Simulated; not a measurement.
# Ni started in the widest void in diamond Si, 65 atoms, charge 0, part 2 of 4

unnamed code, PAW.

## (3) HSE06 on the final geometry

Input file in.yaml:

```yaml
crystal:
  lattice:
    - [10.865579, 0.000000, 0.000000]
    - [0.000000, 10.865579, 0.000000]
    - [0.000000, 0.000000, 10.865579]
  atoms:
    - { symbol: Si, position: [0.000238, 0.999257, 0.999463] }
    - { symbol: Si, position: [0.000454, 0.999638, 0.499561] }
    - { symbol: Si, position: [0.000433, 0.499368, 0.999823] }
    - { symbol: Si, position: [0.000511, 0.499379, 0.499578] }
    - { symbol: Si, position: [0.500411, 0.000009, 0.000199] }
    - { symbol: Si, position: [0.501093, 0.997935, 0.499115] }
    - { symbol: Si, position: [0.501082, 0.498914, 0.998134] }
    - { symbol: Si, position: [0.507602, 0.501982, 0.502246] }
    - { symbol: Si, position: [0.126928, 0.123504, 0.123699] }
    - { symbol: Si, position: [0.122011, 0.124373, 0.628157] }
    - { symbol: Si, position: [0.122009, 0.627955, 0.124579] }
    - { symbol: Si, position: [0.126389, 0.623905, 0.624101] }
    - { symbol: Si, position: [0.623174, 0.126386, 0.126586] }
    - { symbol: Si, position: [0.626869, 0.123304, 0.623200] }
    - { symbol: Si, position: [0.626855, 0.622984, 0.123495] }
    - { symbol: Si, position: [0.626539, 0.628499, 0.628671] }
    - { symbol: Si, position: [0.251013, 0.248392, 0.998049] }
    - { symbol: Si, position: [0.247878, 0.242945, 0.501247] }
    - { symbol: Si, position: [0.250099, 0.749614, 0.999761] }
    - { symbol: Si, position: [0.250775, 0.749157, 0.499117] }
    - { symbol: Si, position: [0.749120, 0.249592, 0.000737] }
    - { symbol: Si, position: [0.752018, 0.248636, 0.499042] }
    - { symbol: Si, position: [0.750992, 0.749328, 0.999259] }
    - { symbol: Si, position: [0.750488, 0.750001, 0.499758] }
    - { symbol: Si, position: [0.374817, 0.375185, 0.122361] }
    - { symbol: Si, position: [0.376104, 0.374859, 0.625093] }
    - { symbol: Si, position: [0.376575, 0.873198, 0.124501] }
    - { symbol: Si, position: [0.374647, 0.875020, 0.624417] }
    - { symbol: Si, position: [0.876772, 0.373542, 0.124659] }
    - { symbol: Si, position: [0.875007, 0.375400, 0.624538] }
    - { symbol: Si, position: [0.874325, 0.875765, 0.124897] }
    - { symbol: Si, position: [0.876272, 0.874282, 0.624788] }
    - { symbol: Si, position: [0.251023, 0.997847, 0.248568] }
    - { symbol: Si, position: [0.250103, 0.999547, 0.749826] }
    - { symbol: Si, position: [0.247870, 0.501064, 0.243155] }
    - { symbol: Si, position: [0.250791, 0.498920, 0.749382] }
    - { symbol: Si, position: [0.749133, 0.000559, 0.249787] }
    - { symbol: Si, position: [0.751008, 0.999058, 0.749512] }
    - { symbol: Si, position: [0.752020, 0.498852, 0.248827] }
    - { symbol: Si, position: [0.750484, 0.499572, 0.750194] }
    - { symbol: Si, position: [0.374811, 0.122135, 0.375362] }
    - { symbol: Si, position: [0.376585, 0.124337, 0.873406] }
    - { symbol: Si, position: [0.376116, 0.624920, 0.375016] }
    - { symbol: Si, position: [0.374633, 0.624221, 0.875213] }
    - { symbol: Si, position: [0.876798, 0.124484, 0.373742] }
    - { symbol: Si, position: [0.874324, 0.124694, 0.875979] }
    - { symbol: Si, position: [0.875009, 0.624333, 0.375595] }
    - { symbol: Si, position: [0.876265, 0.624610, 0.874478] }
    - { symbol: Si, position: [0.002884, 0.248620, 0.248797] }
    - { symbol: Si, position: [0.998283, 0.251201, 0.751677] }
    - { symbol: Si, position: [0.998290, 0.751475, 0.251411] }
    - { symbol: Si, position: [0.001313, 0.748746, 0.748933] }
    - { symbol: Si, position: [0.497483, 0.252033, 0.252210] }
    - { symbol: Si, position: [0.501524, 0.248216, 0.746956] }
    - { symbol: Si, position: [0.501532, 0.746766, 0.248387] }
    - { symbol: Si, position: [0.498552, 0.751395, 0.751598] }
    - { symbol: Si, position: [0.125050, 0.374802, 0.375088] }
    - { symbol: Si, position: [0.126034, 0.375128, 0.875156] }
    - { symbol: Si, position: [0.126046, 0.874964, 0.375314] }
    - { symbol: Si, position: [0.125449, 0.874403, 0.874604] }
    - { symbol: Si, position: [0.627987, 0.375068, 0.375262] }
    - { symbol: Si, position: [0.625381, 0.373580, 0.873456] }
    - { symbol: Si, position: [0.625405, 0.873283, 0.373764] }
    - { symbol: Si, position: [0.625958, 0.875333, 0.875528] }
    - { symbol: Ni, position: [0.339498, 0.411769, 0.412027] }
  symmetry: { detect: false }
kpoints:
  mp_grid: { grid: [1, 1, 1], shift: [0.25, 0.25, 0.25] }
hamiltonian:
  xc: hse06
scf:
  occupations: { method: fermi_dirac, width: 0.01 }
output:
  forces: true
  eigenvalues: true
  populations: true
  eigenstates: { kpoints: [[0.25, 0.25, 0.25]], e_range: [-6.0, 6.0], localisation: true }
  write_density: true
  write_potential: true
  elf: true
  volumetric_format: npy
```

Started as:

```
dft run in.yaml --threads 4 --pin off --max-ram 61750MiB --runs-dir r --events-out ev --progress --plain --backend cuda --devices 0, --max-vram 37GiB
```

Output:

```text
Pseudopotentials: kind: paw
Functional definition: HSE06
  parameter a = 0.25
  parameter omega = 0.11/bohr
  exchange = pbe_x - a*pbe_x_sr(omega) + a*exact_x_sr(omega)
  correlation = pbe_c
Crystal: 65 atoms, lattice volume = 1282.799 Å³
Basis set: ecut = 420 eV, 25173 PW (Γ), exchange–correlation on 150×150×150 points (8 copies of the dense FFT grid, shifted against one another)
Bands: 202, of which v1, the nominal top of the filled ones, is band 137 counted from 1 (136 counted from 0)
Symmetry: 1 space group operations
k-points: 1
Non-local potential: Si, projectors of the file, l = 0: 2, l = 1: 2, l = 2: 2
Non-local potential: Ni, projectors of the file, l = 0: 3, l = 1: 2, l = 2: 3, l = 3: 1
PAW form: soft (Blöchl's): semilocal exchange-correlation on the pseudo side does not see the compensation charge
PAW frozen core: Si, regenerated for the run's functional, and the local potential with it (the file was generated under x = pbe(κ = 0.804, μ = 0.2195149727645171), c = pbe(β = 0.06672455060314922))
PAW frozen core: Ni, regenerated for the run's functional, and the local potential with it (the file was generated under x = pbe(κ = 0.804, μ = 0.2195149727645171), c = pbe(β = 0.06672455060314922))
PAW one-centre angular grid: Si, 110 points (default); XC on 64 Gauss nodes
PAW one-centre angular grid: Ni, 590 points (default); XC on 96 Gauss nodes
Initial density: superposition of atomic densities (neutral atoms: chi_scale 0, normalization atom), corrected by the library's trained network
Initial wavefunctions: pseudopotential atomic-orbital guess
Functional: x = pbe(κ = 0.804, μ = 0.2195149727645171), c = pbe(β = 0.06672455060314922), warm-up for x = pbe(κ = 0.804, μ = 0.2195149727645171) + 0.25 (exact − pbe) at short range (hse, ω = 0.20786987370883472 Å⁻¹), c = pbe(β = 0.06672455060314922); HSE06 as pw.x's `hse` composes it (authors' and Libxc's form: `xc: wpbeh`)
SCF iter   1: F=—  HF=-46530.474570 eV  |F-HF|=—  |Δ(HF+E_count)|=         —  Δρ=4.03e-3  dr2=2.24e-1  ethr=1.77e-3  ⟨swp⟩=16.0  Hψ=1193  notcnv=0
preconditioner: auto → none  [insulator: Δε(μ)=0.935 eV  Ē_g=7.768 eV  σ=0.010 eV  W_gap=1.00  n_scr=202 (ndim 8)  ℏωp=16.9 eV  f_vac=0.000  D(μ)=0.00/eV (n_scr^D=0)]
iter 2 solved again at ethr=7.72e-6 eV; its pass at ethr=8.19e-5 eV (dr2=2.11e-2 eV) is discarded
SCF iter   2: F=—  HF=-46530.456840 eV  |F-HF|=—  |Δ(HF+E_count)|=   1.77e-2  Δρ=1.46e-3  dr2=2.07e-2  ethr=7.72e-6  ⟨swp⟩=10.0  Hψ=1056  notcnv=0  defer=4
SCF iter   3: F=—  HF=-46530.457093 eV  |F-HF|=—  |Δ(HF+E_count)|=   2.53e-4  Δρ=4.48e-4  dr2=4.83e-3  ethr=7.56e-6  ⟨swp⟩=13.0  Hψ=487  notcnv=0  defer=1
SCF iter   4: F=—  HF=-46530.456607 eV  |F-HF|=—  |Δ(HF+E_count)|=   4.86e-4  Δρ=1.27e-4  dr2=6.64e-4  ethr=1.76e-6  ⟨swp⟩=6.0  Hψ=597  notcnv=0  defer=2
SCF iter   5: F=-46530.456517 eV  HF=-46530.456521 eV  |F-HF|=4.67e-6  |Δ(HF+E_count)|=   8.58e-5  Δρ=3.91e-5  dr2=1.84e-5  ethr=2.42e-7  ⟨swp⟩=5.0  Hψ=381  notcnv=0  defer=1
SCF 1 stopped early in 5 iterations: F = -46530.456517 eV  dr2 = 1.84e-5
Initial density: handed on by an earlier stage of this run
Initial wavefunctions: those handed on with the density
Functional: x = pbe(κ = 0.804, μ = 0.2195149727645171) + 0.25 (exact − pbe) at short range (hse, ω = 0.20786987370883472 Å⁻¹), c = pbe(β = 0.06672455060314922); HSE06 as pw.x's `hse` composes it (authors' and Libxc's form: `xc: wpbeh`)
Exchange kernel: α = 0.2500, screened, ω = 0.2079 Å⁻¹, Wigner–Seitz truncation, v(0) = 943.1428 eV·Å³, q-mesh 1×1×1, nearest image of the exchange supercell L = 10.87 Å, pair-density grid 48×48×48, without the augmentation charges, whose exchange is taken in its separable form (sized by the pseudopotential files, 75×75×75 at the most)
Frozen-core exchange: fock
SCF iter   1: F=—  HF=-46560.134881 eV  |F-HF|=—  |Δ(HF+E_count)|=         —  Δρ=1.24e-2  dr2=1.91e0  ethr=6.71e-8  ⟨swp⟩=12.0  Hψ=1406  notcnv=0
preconditioner: auto → none  [insulator: Δε(μ)=1.537 eV  Ē_g=9.035 eV  σ=0.010 eV  W_gap=1.00  n_scr=202 (ndim 8)  ℏωp=16.9 eV  f_vac=0.000  D(μ)=0.00/eV (n_scr^D=0)]
SCF iter   2: F=—  HF=-46562.366057 eV  |F-HF|=—  |Δ(HF+E_count)|=    2.23e0  Δρ=5.89e-2  dr2=4.46e1  ethr=6.71e-8  ⟨swp⟩=12.0  Hψ=1182  notcnv=0  recentre
SCF iter   3: F=—  HF=-46559.992313 eV  |F-HF|=—  |Δ(HF+E_count)|=    2.37e0  Δρ=7.84e-3  dr2=9.45e-1  ethr=6.71e-8  ⟨swp⟩=8.0  Hψ=1196  notcnv=0
SCF iter   4: F=—  HF=-46559.903483 eV  |F-HF|=—  |Δ(HF+E_count)|=   8.88e-2  Δρ=2.77e-3  dr2=1.05e-1  ethr=6.71e-8  ⟨swp⟩=6.0  Hψ=907  notcnv=0
[... 3 lines left out ...]
SCF iter   8: F=—  HF=-46560.001660 eV  |F-HF|=—  |Δ(HF+E_count)|=   4.52e-3  Δρ=2.16e-4  dr2=8.25e-4  ethr=6.71e-8  ⟨swp⟩=5.0  Hψ=773  notcnv=0
SCF iter   9: F=—  HF=-46560.001492 eV  |F-HF|=—  |Δ(HF+E_count)|=   1.68e-4  Δρ=5.62e-5  dr2=1.11e-4  ethr=6.71e-8  ⟨swp⟩=5.0  Hψ=444  notcnv=0
SCF iter  10: F=—  HF=-46560.001743 eV  |F-HF|=—  |Δ(HF+E_count)|=   2.51e-4  Δρ=1.29e-4  dr2=1.73e-4  ethr=2.80e-8  ⟨swp⟩=5.0  Hψ=484  notcnv=0
SCF iter  11: F=-46560.001703 eV  HF=-46560.001719 eV  |F-HF|=1.59e-5  |Δ(HF+E_count)|=   2.35e-5  Δρ=3.68e-5  dr2=2.06e-5  ethr=2.80e-8  ⟨swp⟩=5.0  Hψ=381  notcnv=0
SCF 2 stopped early in 11 iterations: F = -46560.001703 eV  dr2 = 2.06e-5
  Residual-converged pass: ⟨swp⟩=4.0  Hψ=556  notcnv=0  max |occ|·‖R‖ = 5.7e-6 eV (tolerance 6.7e-6 eV)  dr2=1.97e-5  dr2_onsite=2.21e-6  max |Δocc| = 0.0e0
hybrid outer 1: dexx = +1.361e-1 eV, tail = 1.23e-4 eV
SCF iter   1: F=—  HF=-46560.000778 eV  |F-HF|=—  |Δ(HF+E_count)|=         —  Δρ=4.86e-5  dr2=2.74e-5  ethr=2.24e-7  ⟨swp⟩=6.0  Hψ=513  notcnv=0
preconditioner: auto → none  [insulator: Δε(μ)=1.526 eV  Ē_g=9.022 eV  σ=0.010 eV  W_gap=1.00  n_scr=202 (ndim 8)  ℏωp=16.9 eV  f_vac=0.000  D(μ)=0.00/eV (n_scr^D=0)]
SCF iter   2: F=—  HF=-46560.000776 eV  |F-HF|=—  |Δ(HF+E_count)|=   2.89e-6  Δρ=6.12e-6  dr2=6.68e-7  ethr=9.04e-9  ⟨swp⟩=3.0  Hψ=360  notcnv=0
SCF iter   3: F=—  HF=-46560.000777 eV  |F-HF|=—  |Δ(HF+E_count)|=   1.16e-6  Δρ=8.98e-6  dr2=9.38e-7  ethr=1.82e-10  ⟨swp⟩=6.0  Hψ=620  notcnv=0
SCF iter   4: F=—  HF=-46560.000777 eV  |F-HF|=—  |Δ(HF+E_count)|=   8.37e-8  Δρ=3.19e-6  dr2=2.62e-7  ethr=1.82e-10  ⟨swp⟩=4.0  Hψ=411  notcnv=0
SCF iter   5: F=—  HF=-46560.000777 eV  |F-HF|=—  |Δ(HF+E_count)|=   3.24e-8  Δρ=1.06e-6  dr2=2.71e-8  ethr=8.45e-11  ⟨swp⟩=3.0  Hψ=358  notcnv=0
SCF iter   6: F=-46560.000777 eV  HF=-46560.000777 eV  |F-HF|=7.06e-10  |Δ(HF+E_count)|=   2.66e-9  Δρ=4.63e-7  dr2=8.15e-9  ethr=9.94e-12 (applied; sched 7.61e-12)  ⟨swp⟩=4.0  Hψ=440  notcnv=0
SCF 3 converged in 6 iterations: F = -46560.000777 eV  dr2 = 8.15e-9
  Residual-converged pass: ⟨swp⟩=3.0  Hψ=382  notcnv=0  max |occ|·‖R‖ = 2.0e-6 eV (tolerance 2.5e-6 eV)  dr2=8.31e-9  dr2_onsite=4.02e-10  max |Δocc| = 0.0e0
[... from here the SCF cycle lines were not kept, up to the last twenty ...]
hybrid outer 2: dexx = +1.491e-6 eV, tail = 1.39e-7 eV, Δε = 8.66e-3 eV (about 3.78e-4 eV left of the loop's levels), ΔF = 1.31e-3 eV/Å (tail 3.55e-4)
NSCF: frozen V_eff on 1 k-points
hybrid SCF converged: 2 outer / 17 inner (+5 warm-up), last move |dexx| = 1.49e-6 eV, tail = 1.39e-7 eV
Stability not checked: this state was not tested for a lower state beside it, because the functional holds exact exchange (a hybrid, or Hartree-Fock), whose exchange loop this test does not read (fock_operator; see scf.lower_state_search)
Free energy (F): -46560.000777 eV
Harris-Foulkes:  -46560.000777 eV  (|F-HF|=7.06e-10)
Internal energy: -46560.000777 eV  (E = F + TS)
E sigma→0 (E₀):  -46560.000777 eV
Fermi energy:    6.673126 eV
--- Per-component energies (eV) ---
  E_band       = -417.280743
  E_kinetic    = 2885.939050
  E_local      = -9126.012742  (includes V_loc(G=0)·N_el)
  E_nonlocal   = 2272.770360
  E_hartree    = 3823.722710
  E_xc         = -2950.855485
  E_vxc        = -2535.109373  (∫ρ·V_xc dr)
  E_exx        = -454.191452  (= α·E_x^exact, valence–valence)
  E_paw        = -34701.109674  (= ΣΔE_a)
  E_vpaw       = -653.933476  (= ΣTr[D̂ρ^β])
  E_aug_tail   = 0.000938  (compensation charges beyond the density's cutoff)
  E_ewald      = -8306.264767
  E_core_change = -3.999715  (= ΣΔE_core)
  E_smearing   = -0.000000  (= −TS)
  E_closure    = 0.000001  (closes the sum)
  Σ components = -46560.000777   (vs F -46560.000777, Δ=0.00e0)
--- Forces (eV/Å), atoms counted from 1 ---
  atom   1  Si    -0.01215381    -0.00665893    -0.00656884
  atom   2  Si    -0.01235541    -0.01246449     0.00571307
  atom   3  Si    -0.01128439     0.00697634    -0.01120817
  atom   4  Si    -0.01123708    -0.00986410    -0.00828229
  atom   5  Si    -0.00548564    -0.00722280    -0.00731391
  atom   6  Si    -0.01156614    -0.00788535    -0.01124518
  atom   7  Si    -0.01223040    -0.01079825    -0.00924648
  atom   8  Si    -0.05806740    -0.01736113    -0.02742196
  atom   9  Si     0.00825907     0.01163812     0.01132349
  atom  10  Si     0.02600304     0.00910010    -0.00235365
  atom  11  Si     0.02330203    -0.00405592     0.00837657
  atom  12  Si     0.00553775     0.01025514     0.01288374
  atom  13  Si     0.01155900     0.00956722     0.00823935
  atom  14  Si     0.00528549     0.00966073     0.00758137
  atom  15  Si     0.00716315     0.00985791     0.00884539
  atom  16  Si     0.00314949    -0.01377259    -0.01103925
  atom  17  Si    -0.00289688    -0.00173631    -0.00545891
  atom  18  Si     0.01396809     0.03821054    -0.00634874
  atom  19  Si    -0.02073777    -0.00434810    -0.00940952
  atom  20  Si    -0.00183891    -0.00318810    -0.00639077
  atom  21  Si    -0.00386124    -0.00528054    -0.01257146
  atom  22  Si    -0.01201831    -0.00475679    -0.01296040
  atom  23  Si    -0.01053636    -0.00562984    -0.00654071
  atom  24  Si    -0.01003824    -0.00734607     0.00864080
  atom  25  Si     0.00547598     0.00339807    -0.01964798
  atom  26  Si     0.03277241    -0.02099684     0.03456279
  atom  27  Si     0.00701935     0.00728447     0.00726454
  atom  28  Si     0.01323047     0.00273723     0.01123312
  atom  29  Si     0.01012930     0.00770297     0.00623360
  atom  30  Si     0.01377743    -0.00064074     0.01067689
  atom  31  Si     0.01028037     0.00649485     0.00985878
  atom  32  Si     0.00857052     0.01047596    -0.00628309
  atom  33  Si    -0.00421072    -0.00664951    -0.00213720
  atom  34  Si    -0.01910479    -0.00618135    -0.00456285
  atom  35  Si     0.01397083    -0.01123017     0.04534259
  atom  36  Si    -0.00601577    -0.00501602    -0.00759819
  atom  37  Si    -0.00170237    -0.01256134    -0.00492006
  atom  38  Si    -0.01115748    -0.00697305    -0.00336351
  atom  39  Si    -0.01301110    -0.01367313    -0.00423584
  atom  40  Si    -0.01048792     0.01020505    -0.00804215
  atom  41  Si     0.00870817    -0.01612397     0.00366601
  atom  42  Si     0.00484168     0.00507635     0.00579250
  atom  43  Si     0.03305500     0.02677274    -0.01428019
  atom  44  Si     0.01589563     0.01175594     0.00546135
  atom  45  Si     0.00837360     0.00524725     0.00670572
  atom  46  Si     0.01052920     0.00929647     0.00494715
  atom  47  Si     0.01426472     0.01105298    -0.00070390
  atom  48  Si     0.00789295    -0.00630389     0.00982712
  atom  49  Si    -0.02239876    -0.00118785    -0.00039786
  atom  50  Si     0.00228263    -0.01572498    -0.01739960
  atom  51  Si     0.00175418    -0.01701014    -0.01657999
  atom  52  Si    -0.01220561    -0.00223052    -0.00167711
  atom  53  Si     0.04852043    -0.05255505    -0.04861463
  atom  54  Si    -0.02305387     0.00254775     0.00389643
  atom  55  Si    -0.02143582     0.00644665     0.00394834
  atom  56  Si     0.00209192    -0.01474596    -0.01578004
  atom  57  Si    -0.02404045    -0.02383686    -0.03408775
  atom  58  Si     0.00282125     0.00165021     0.00697065
  atom  59  Si     0.00294769     0.00631515     0.00309964
  atom  60  Si     0.01766322     0.00546089     0.00659521
  atom  61  Si     0.02956678     0.00786043     0.00851687
  atom  62  Si     0.01332729     0.00763251     0.01174578
  atom  63  Si     0.01092317     0.00933133     0.00738084
  atom  64  Si    -0.00238231     0.00991614     0.00878899
  atom  65  Ni    -0.08730719     0.07601661     0.07043340
  max |Σ_I F_I| component: 1.20e-4 eV/Å
--- Band table (eV) ---
  k-point 0: bands = [... 125 lower levels ..., "4.7349", "4.7987", "4.8136", "4.8515", "4.9677", "4.9739", "5.1845", "5.2162", "5.3948", "5.4445", "5.7474", "5.9102", "7.4361", "7.5261", "7.5400", "7.9541", "8.0365", "8.0379", "8.4093", "8.4907", "8.5357", "8.5687", "8.6264", "8.6474", ... 53 higher levels ...]
--- Löwdin populations: 65 sites ---
  site symbol       q [e]
     0     Si      3.9610
     1     Si      3.9627
     2     Si      3.9627
     3     Si      3.9612
     4     Si      3.9607
     5     Si      3.9601
     6     Si      3.9601
     7     Si      4.0063
     8     Si      3.9602
     9     Si      3.9352
    10     Si      3.9352
    11     Si      3.9588
    12     Si      3.9576
    13     Si      3.9606
    14     Si      3.9605
    15     Si      3.9390
    16     Si      3.9601
    17     Si      4.0021
    18     Si      3.9629
    19     Si      3.9618
    20     Si      3.9623
    21     Si      3.9596
    22     Si      3.9613
    23     Si      3.9615
    24     Si      3.9615
    25     Si      4.0057
    26     Si      3.9636
    27     Si      3.9610
    28     Si      3.9627
    29     Si      3.9605
    30     Si      3.9615
    31     Si      3.9629
    32     Si      3.9601
    33     Si      3.9629
    34     Si      4.0022
    35     Si      3.9618
    36     Si      3.9624
    37     Si      3.9613
    38     Si      3.9596
    39     Si      3.9615
    40     Si      3.9615
    41     Si      3.9637
    42     Si      4.0058
    43     Si      3.9610
    44     Si      3.9627
    45     Si      3.9615
    46     Si      3.9605
    47     Si      3.9629
    48     Si      3.9544
    49     Si      3.9607
    50     Si      3.9607
    51     Si      3.9613
    52     Si      3.9941
    53     Si      3.9516
    54     Si      3.9516
    55     Si      3.9599
    56     Si      4.0106
    57     Si      3.9596
    58     Si      3.9596
    59     Si      3.9615
    60     Si      3.9638
    61     Si      3.9633
    62     Si      3.9633
    63     Si      3.9612
    64     Ni     17.5910
  spilling = 0.009808 (of n_electrons = 274.000000)
```

Wall time 36 s (1 × NVIDIA H100 80GB HBM3 with 4 threads of AMD EPYC 7R13, shared host); peak host memory 2.9 GiB.

At the single k point (¼, ¼, ¼) the filled levels end at 5.910 eV and the empty ones begin at 7.436 eV, a spacing of 1.53 eV.

The states next to the gap (eigenstates.tsv), from the top filled level:

| level (eV) | spin | filling | atoms sharing it | main element | its share | largest atom |
| --- | --- | --- | --- | --- | --- | --- |
| -0.52 | both | 2.00 | 15.3 | Si | 0.79 | Ni65 (0.21) |
| -0.47 | both | 2.00 | 32.5 | Si | 0.88 | Ni65 (0.12) |
| -0.16 | both | 2.00 | 60.8 | Si | 0.96 | – |
| 0.00 | both | 2.00 | 33.5 | Si | 0.89 | Ni65 (0.11) |
| 1.53 | both | 0.00 | 55.7 | Si | 0.94 | – |
| 1.62 | both | 0.00 | 64.2 | Si | 0.98 | – |
| 1.63 | both | 0.00 | 64.3 | Si | 0.99 | – |
| 2.04 | both | 0.00 | 61.8 | Si | 0.97 | – |

On these atoms HSE06 leaves forces up to 0.14 eV/Å (on Ni65), as they were relaxed at another level of theory (and may have been on other k points).

Density in a lattice plane of the grid's cell (edges 10.87 and 10.87 Å, at 0.412 of the third edge), which holds Ni.

Values in e/Å³, 12 rows by 12 columns:
```
 0.25  0.54  0.29  0.11  0.04  0.06  0.26  0.54  0.29  0.11  0.03  0.06
 0.11  0.30  0.53  0.26  0.06  0.03  0.11  0.30  0.53  0.26  0.06  0.04
 0.08  0.11  0.26  0.33  0.26  0.11  0.07  0.11  0.26  0.33  0.26  0.11
 0.11  0.03  0.06  0.26  0.54  0.30  0.12  0.04  0.06  0.26  0.53  0.29
 0.26  0.06  0.03  0.11  0.32  0.49  0.26  0.07  0.04  0.11  0.30  0.53
 0.33  0.26  0.11  0.16  0.53  0.38  0.32  0.28  0.12  0.07  0.12  0.26
 0.26  0.54  0.31  0.50 49.29  0.92  0.26  0.53  0.29  0.12  0.04  0.06
 0.11  0.31  0.50  0.37  0.83  0.18  0.12  0.30  0.53  0.27  0.07  0.03
 0.07  0.12  0.26  0.32  0.26  0.12  0.08  0.11  0.26  0.33  0.26  0.11
 0.11  0.04  0.07  0.28  0.54  0.29  0.11  0.03  0.06  0.25  0.54  0.29
 0.27  0.06  0.04  0.12  0.30  0.53  0.26  0.06  0.03  0.11  0.30  0.53
 0.33  0.26  0.11  0.07  0.12  0.27  0.33  0.26  0.11  0.07  0.11  0.26
```
Columns run along the first of these edges and rows up along the second, over one cell in 12 and 12 even steps from the bottom left corner. Atoms in the plane (fractional): Ni at (0.34, 0.41).

ELF in the same plane.

Values, 12 rows by 12 columns:
```
0.75 0.89 0.35 0.30 0.03 0.13 0.77 0.90 0.35 0.29 0.03 0.12
0.31 0.39 0.89 0.77 0.13 0.03 0.32 0.39 0.89 0.77 0.13 0.03
0.18 0.32 0.77 0.63 0.76 0.27 0.16 0.31 0.77 0.63 0.75 0.29
0.29 0.03 0.12 0.76 0.90 0.39 0.37 0.03 0.12 0.77 0.89 0.35
0.76 0.13 0.03 0.26 0.41 0.81 0.76 0.19 0.03 0.32 0.39 0.89
0.63 0.76 0.25 0.21 0.19 0.44 0.55 0.79 0.32 0.17 0.32 0.76
0.76 0.89 0.37 0.20 0.67 0.21 0.55 0.89 0.34 0.29 0.03 0.12
0.29 0.44 0.82 0.46 0.20 0.12 0.26 0.40 0.88 0.78 0.14 0.03
0.16 0.39 0.76 0.55 0.56 0.24 0.17 0.32 0.77 0.63 0.77 0.29
0.29 0.03 0.17 0.79 0.89 0.35 0.29 0.03 0.12 0.75 0.90 0.35
0.77 0.13 0.03 0.34 0.38 0.88 0.77 0.13 0.03 0.30 0.40 0.88
0.63 0.77 0.30 0.17 0.32 0.78 0.63 0.75 0.28 0.17 0.31 0.77
```
Columns run along the first of these edges and rows up along the second, over one cell in 12 and 12 even steps from the bottom left corner. Atoms in the plane (fractional): Ni at (0.34, 0.41).

Both are smooth fields of the valence electrons: close to the nuclei they are not physical.

The highest ELF values outside the cores: 0.96 on the Si–Si line, 1.0 Å from Si.

[end of part 2 of 4]
